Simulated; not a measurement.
# GeH3S (doublet): trial inputs and their diagnosis at distance Ge1–S2 = 1.989 Å

2 inputs are run for GeH3S (doublet) as typed; the log has to tell whether the result can be used and what must change.

Method: the settings change from run to run; program: unnamed code, Gaussian basis.

### Step 1. The system

The geometry derives from a PBE0/def2-TZVP stationary point (not a proven minimum). One bond is set to the value named and the two fragments are kept rigid. No spin-orbit coupling is included. The filled d shell of Ge counts as core when cores are frozen.

5 atoms, charge 0, spin multiplicity 2.

Atoms are counted from 1 here; the program's logs count them from 0.

Bond lengths: Ge1–S2 1.989 Å, Ge1–H3 1.550 Å, Ge1–H4 1.545 Å, S2–H5 1.343 Å. Angles: S2–Ge1–H3 109.5°, S2–Ge1–H4 104.7°, H3–Ge1–H4 110.8°, Ge1–S2–H5 94.4°.

### Step 2. Attempt 1

Contents of in.yaml:

```yaml
crystal:
  periodic: [false, false, false]
  atoms:
    - {symbol: Ge, position_ang: [0.034353, 0.014865, 0.602149]}
    - {symbol: S, position_ang: [-0.039632, -0.068075, -1.383744]}
    - {symbol: H, position_ang: [-0.846408, 1.187762, 1.103493]}
    - {symbol: H, position_ang: [-0.539058, -1.341201, 1.072058]}
    - {symbol: H, position_ang: [0.170492, 1.247817, -1.550853]}
basis:
  gaussian: {orbitals: def2-SVP}
magnetization: {spin_polarized: false, initial_magnetization: 1}
correlation: {active_space: {window: {electrons: 3, orbitals: 3}, places: [1, 2]}}
scf: {lower_state_search: off}
```

Run with:

```bash
> dft run in.yaml --threads 1 --pin off --events-out ev --progress --plain --max-ram 2393MiB
```

Log:

```text
Error: invalid value for `correlation.active_space`: name one of window, places and ras
```

Run time: 0.03 s. Hardware: 1 thread of Arm Neoverse V1, shared host.

What is wrong: The run was refused. The active space is defined twice. To mend it, keep one definition.

### Step 3. Attempt 2

Contents of in.yaml:

```yaml
crystal:
  periodic: [false, false, false]
  atoms:
    - {symbol: Ge, position_ang: [0.034353, 0.014865, 0.602149]}
    - {symbol: S, position_ang: [-0.039632, -0.068075, -1.383744]}
    - {symbol: H, position_ang: [-0.846408, 1.187762, 1.103493]}
    - {symbol: H, position_ang: [-0.539058, -1.341201, 1.072058]}
    - {symbol: H, position_ang: [0.170492, 1.247817, -1.550853]}
basis:
  gaussian: {orbitals: STO-3G}
correlation: {method: sc_nevpt2, electrons: all, active_space: {window: {electrons: 3, orbitals: 3}}}
magnetization: {spin_polarized: true, initial_magnetization: 1}
```

The command is unchanged.

Log:

```text
Error: invalid value for `correlation.active_space`: it starts from restricted Hartree–Fock orbitals; set hamiltonian.xc: hf without magnetization.spin_polarized
```

Run time: 0.03 s. Hardware: 1 thread of Arm Neoverse V1, shared host.

Diagnosis: The run was refused. An active space is asked on unrestricted orbitals. To mend it, drop spin_polarized: true.

### Step 4. How the runs ended

```csv
attempt,level,ended,cause,time
1,"CASSCF(3,3)/def2-SVP",refused,the active space is defined twice,0.03 s
2,"NEVPT2(3,3)/STO-3G",refused,an active space is asked on unrestricted orbitals,0.03 s
```

2 refused.
